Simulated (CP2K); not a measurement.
# CH2F4GeO (SMILES [F][GeH2][O]C(F)(F)F) at AM1

What is the vertical electron affinity of CH2F4GeO at AM1? 

Program for the calculation: CP2K 2026.2.

6 further runs of the same task are left out: 2 that didn't finish, 4 set aside as unsound or not needed.

**1. The structure to begin with**

The species is CH2F4GeO (9 atoms), meant as a singlet with charge 0. As SMILES, `[F][GeH2][O]C(F)(F)F`. The shape comes from a force field and isn't a relaxed structure. This is one conformer, not always the lowest.

Bond lengths: F1–Ge2 1.741 Å, Ge2–O3 1.820 Å, O3–C4 1.500 Å, C4–F5 1.344 Å, C4–F6 1.337 Å, C4–F7 1.389 Å, Ge2–H8 1.578 Å, Ge2–H9 1.589 Å. Some angles: F1–Ge2–O3 110.6°, Ge2–O3–C4 106.2°, O3–C4–F5 109.6°, O3–C4–F6 110.4°, O3–C4–F7 104.3°, F5–C4–F6 114.5°, F5–C4–F7 108.8°, F6–C4–F7 108.9°, F1–Ge2–H8 109.4°, F1–Ge2–H9 108.0°.

**2. Energy and gradient at AM1**

Input file gas.inp:

```
&FORCE_EVAL
  METHOD QS
  &DFT
    CHARGE 0
    MULTIPLICITY 1
    # Quickstep
    &QS
      METHOD AM1
      EPS_DEFAULT 1.0E-10
      &SE
        &COULOMB
          CUTOFF [angstrom] 50
          RC_RANGE [angstrom] 0
        &END COULOMB
        &EXCHANGE
          CUTOFF [angstrom] 50
          RC_RANGE [angstrom] 0
        &END EXCHANGE
      &END SE
    &END QS
    &POISSON
      PERIODIC NONE
      POISSON_SOLVER ANALYTIC
    &END POISSON
    &SCF
      SCF_GUESS ATOMIC
      EPS_SCF 1.0E-06
      MAX_SCF 80
      ADDED_MOS 2
      &DIAGONALIZATION
        ALGORITHM STANDARD
      &END DIAGONALIZATION
      &MIXING
        METHOD DIRECT_P_MIXING
        ALPHA 0.4
      &END MIXING
    &END SCF
    # extra output
    &PRINT
      &MOMENTS
        PERIODIC F
        REFERENCE COM
        MAX_MOMENT 1
      &END MOMENTS
      &MO ON
        ENERGIES T
        OCCUPATION_NUMBERS T
        NDIGITS 6
        &EACH
          QS_SCF 0
        &END EACH
        ADD_LAST NUMERIC
      &END MO
      &HIRSHFELD OFF
      &END HIRSHFELD
    &END PRINT
  &END DFT
  # atoms, cell and kinds
  &SUBSYS
    &CELL
      ABC [angstrom] 18.8 21 18.6
      PERIODIC NONE
    &END CELL
    &COORD
      F     -1.665900    -2.390100    -0.115300
      Ge    -0.339600    -1.267500    -0.004900
      O     -0.940200     0.445600    -0.130900
      C      0.271400     1.322800    -0.022000
      F      0.841800     1.155700     1.183100
      F      1.091900     1.113800    -1.056600
      F     -0.233300     2.614800    -0.103000
      H      0.689100    -1.556800    -1.166300
      H      0.373200    -1.484600     1.398600
    &END COORD
    &TOPOLOGY
      &CENTER_COORDINATES
      &END CENTER_COORDINATES
    &END TOPOLOGY
  &END SUBSYS
  # extra output
  &PRINT
    &FORCES ON
    &END FORCES
  &END PRINT
&END FORCE_EVAL

&GLOBAL
  PROJECT_NAME gas
  RUN_TYPE ENERGY_FORCE
  PRINT_LEVEL MEDIUM
&END GLOBAL
```

Launch:

```
$ OMP_NUM_THREADS=1 cp2k.psmp -i gas.inp -o gas.out
```

Output:

```text
CP2K| version string:                                       CP2K version 2026.2
[...]
 GLOBAL| Method name                                                        CP2K
[...]
 GLOBAL| Run type                                                   ENERGY_FORCE
[...]
                             - Atoms:                                          9
[...]
                             - Spherical basis functions:                     30
[...]
 Number of electrons:                                                         44
[...]
     1 P_Mix/Diag. 0.40E+00    0.0     0.73708798       -85.0593250055 -8.51E+01
[...]
    17 DIIS/Diag.  0.20E-06    0.0     0.00000024       -91.9112191275 -1.35E-11
  *** SCF run converged in    17 steps ***
  Core-core repulsion energy [eV]:                           4476.23113734745402
  Core Hamiltonian energy [eV]:                             -4185.03536374590749
  Two-electron integral energy [eV]:                        -5584.45447600929856
  Electronic energy [eV]:                                   -6977.26260175055631
  Total energy [eV]:                                        -2501.03146440310184
  Atomic reference energy [eV]:                              2489.24858590490203
  Heat of formation [kcal/mol]:                              -271.71965473348757
[...]
 SE_DIPOLE| Moment [Debye]         -2.16783349       0.82759650      -0.21156266
 SE_DIPOLE| Derivative [a.u.]       0.00000000       0.00000000       0.00000000
 ENERGY| Total FORCE_EVAL ( QS ) energy [hartree]            -91.911219127523793
 FORCES| Atomic forces [hartree/bohr]
 FORCES|   Atom     x               y               z               |f|
 FORCES|      1  1.29400474E-02  2.15843089E-02  8.33433043E-05   2.51661313E-02
 FORCES|      2  1.63952253E-02 -7.48782447E-02  7.62991566E-03   7.70309714E-02
 FORCES|      3  7.07485299E-02  8.42519976E-02  4.44557564E-03   1.10106842E-01
 FORCES|      4 -1.16874723E-01  8.31111848E-03 -6.45981474E-03   1.17347794E-01
 FORCES|      5  8.42522519E-03 -2.42440503E-03  4.19327039E-03   9.71831651E-03
 FORCES|      6  1.26766518E-02 -4.36897109E-03 -7.53321966E-03   1.53796881E-02
 FORCES|      7  1.49386015E-02 -3.79671053E-02  2.45853693E-03   4.08742866E-02
 FORCES|      8 -1.00327579E-02  2.61354025E-03  4.15826998E-03   1.11704088E-02
 FORCES|      9 -9.21679979E-03  2.87776087E-03 -8.97587750E-03   1.31832197E-02
 FORCES| Sum     1.52655666E-15  7.77156117E-16 -2.85188539E-15
 FORCES| Total atomic force                                       3.32679984E-15
[...]
```

It took 1 s on 1 thread of Intel Xeon 6975P-C (Granite Rapids), shared host; peak memory 0.19 GiB.

**3. The doublet anion at the same level**

Input file run.inp:

```
&global
  project_name run
  run_type ENERGY_FORCE
  print_level MEDIUM
&end

&force_eval
  method QS
  &dft
    charge -1
    multiplicity 2
    spin_polarized T
    &qs
      method AM1
      eps_default 1.0E-10
      &se
        &coulomb
          cutoff [angstrom] 50
          rc_range [angstrom] 0
        &end
        &exchange
          cutoff [angstrom] 50
          rc_range [angstrom] 0
        &end
      &end
    &end
    &poisson
      periodic NONE
      poisson_solver ANALYTIC
    &end
    ! SCF settings
    &scf
      scf_guess ATOMIC
      eps_scf 1.0E-06
      max_scf 150
      added_mos 8
      &diagonalization
        algorithm STANDARD
      &end
      &mixing
        method DIRECT_P_MIXING
        alpha 0.4
      &end
    &end
    ! extra output
    &print
      &moments
        periodic F
        reference COM
        max_moment 1
      &end
      &mo ON
        energies T
        occupation_numbers T
        ndigits 6
        &each
          qs_scf 0
        &end
        add_last NUMERIC
      &end
      &hirshfeld OFF
      &end
    &end
  &end
  ! structure
  &subsys
    ! box in angstrom
    &cell
      abc [angstrom] 18.8 21 18.6
      periodic NONE
    &end
    &coord
      F     -1.665900    -2.390100    -0.115300
      Ge    -0.339600    -1.267500    -0.004900
      O     -0.940200     0.445600    -0.130900
      C      0.271400     1.322800    -0.022000
      F      0.841800     1.155700     1.183100
      F      1.091900     1.113800    -1.056600
      F     -0.233300     2.614800    -0.103000
      H      0.689100    -1.556800    -1.166300
      H      0.373200    -1.484600     1.398600
    &end
    &topology
      &center_coordinates
      &end
    &end
  &end
  ! extra output
  &print
    &forces ON
    &end
  &end
&end
```

Launch:

```
$ OMP_NUM_THREADS=1 cp2k.psmp -i run.inp > run.out 2>&1
```

Output:

```text
CP2K| version string:                                       CP2K version 2026.2
[...]
 GLOBAL| Method name                                                        CP2K
[...]
 GLOBAL| Run type                                                   ENERGY_FORCE
[...]
 *** WARNING in qs_environment.F:2210 :: More added MOs requested than     ***
 *** available. The full set of unoccupied MOs will be used. Use           ***
 *** 'ADDED_MOS -1' to always use all available MOs and to get rid of this ***
[...]
                             - Atoms:                                          9
[...]
                             - Spherical basis functions:                     30
[...]
 Number of electrons:                                                         23
[...]
     1 P_Mix/Diag. 0.40E+00    0.0     0.36296417       -85.5383746922 -8.55E+01
[...]
    26 DIIS/Diag.  0.20E-06    0.0     0.00000054       -91.9376623401  4.31E-12
  *** SCF run converged in    26 steps ***
  Core-core repulsion energy [eV]:                           4476.23113734745402
  Core Hamiltonian energy [eV]:                             -4226.87365048121865
  Two-electron integral energy [eV]:                        -5502.21701535551074
  Electronic energy [eV]:                                   -6977.98215815897402
  Total energy [eV]:                                        -2501.75102081151908
  Atomic reference energy [eV]:                              2489.24858590490203
  Heat of formation [kcal/mol]:                              -288.31302102223509
[...]
 SE_DIPOLE| Moment [Debye]         -2.78880130       0.11862362      -0.26634405
 SE_DIPOLE| Derivative [a.u.]       0.00000000       0.00000000       0.00000000
 ENERGY| Total FORCE_EVAL ( QS ) energy [hartree]            -91.937662340123794
 FORCES| Atomic forces [hartree/bohr]
 FORCES|   Atom     x               y               z               |f|
 FORCES|      1  4.23423778E-03 -4.49791400E-04 -4.00352593E-06   4.25806269E-03
 FORCES|      2  1.30184830E-02 -7.56081815E-02  6.63437668E-03   7.70070968E-02
 FORCES|      3  7.27823157E-02  9.90279340E-02  4.40490362E-03   1.22976422E-01
 FORCES|      4 -1.48363683E-01 -2.17563842E-02 -9.34872734E-03   1.50241543E-01
 FORCES|      5  2.21813874E-02  7.52715317E-03  1.16047304E-02   2.61408062E-02
 FORCES|      6  2.79607300E-02  5.34313073E-03 -1.22411277E-02   3.09870404E-02
 FORCES|      7  2.12719426E-02 -1.28879101E-02  2.64730330E-03   2.50120368E-02
 FORCES|      8 -6.69653890E-03 -8.90600777E-04  3.44387661E-03   7.58268350E-03
 FORCES|      9 -6.38887451E-03 -3.05349976E-04 -7.14133200E-03   9.58694836E-03
 FORCES| Sum    -4.99600361E-16 -8.32667268E-16  1.05471187E-15
 FORCES| Total atomic force                                       1.43365004E-15
[...]
```

Wall time 0.97 s (1 thread of Intel Xeon 6975P-C (Granite Rapids), shared host); peak memory 0.18 GiB.

**4. Summary of results**

Level: AM1.

| quantity | value |
| --- | --- |
| singlet CH2F4GeO: total energy | -91.91122 Eh |
| singlet CH2F4GeO: dipole moment | 2.33 D |
| singlet CH2F4GeO: HOMO energy | -11.54 eV |
| singlet CH2F4GeO: LUMO energy | -0.22 eV |
| singlet CH2F4GeO: HOMO–LUMO gap | 11.32 eV |
| singlet CH2F4GeO: heat of formation at this unrelaxed shape | -271.7 kcal/mol |
| singlet CH2F4GeO: largest force on an atom | 6.034 eV/Å |
| doublet anion: total energy | -91.93766 Eh |
| doublet anion: HOMO energy (highest over α and β) | -1.21 eV |
| doublet anion: LUMO energy (lowest over α and β) | 5.81 eV |
| doublet anion: heat of formation at this unrelaxed shape | -288.3 kcal/mol |
| doublet anion: largest force on an atom | 7.726 eV/Å |
| vertical electron affinity (to the doublet anion) | 0.720 eV |

At fixed nuclei the extra electron is bound by 0.72 eV (69.4 kJ/mol). A minimal valence basis can't be trusted even for the sign of an electron affinity.
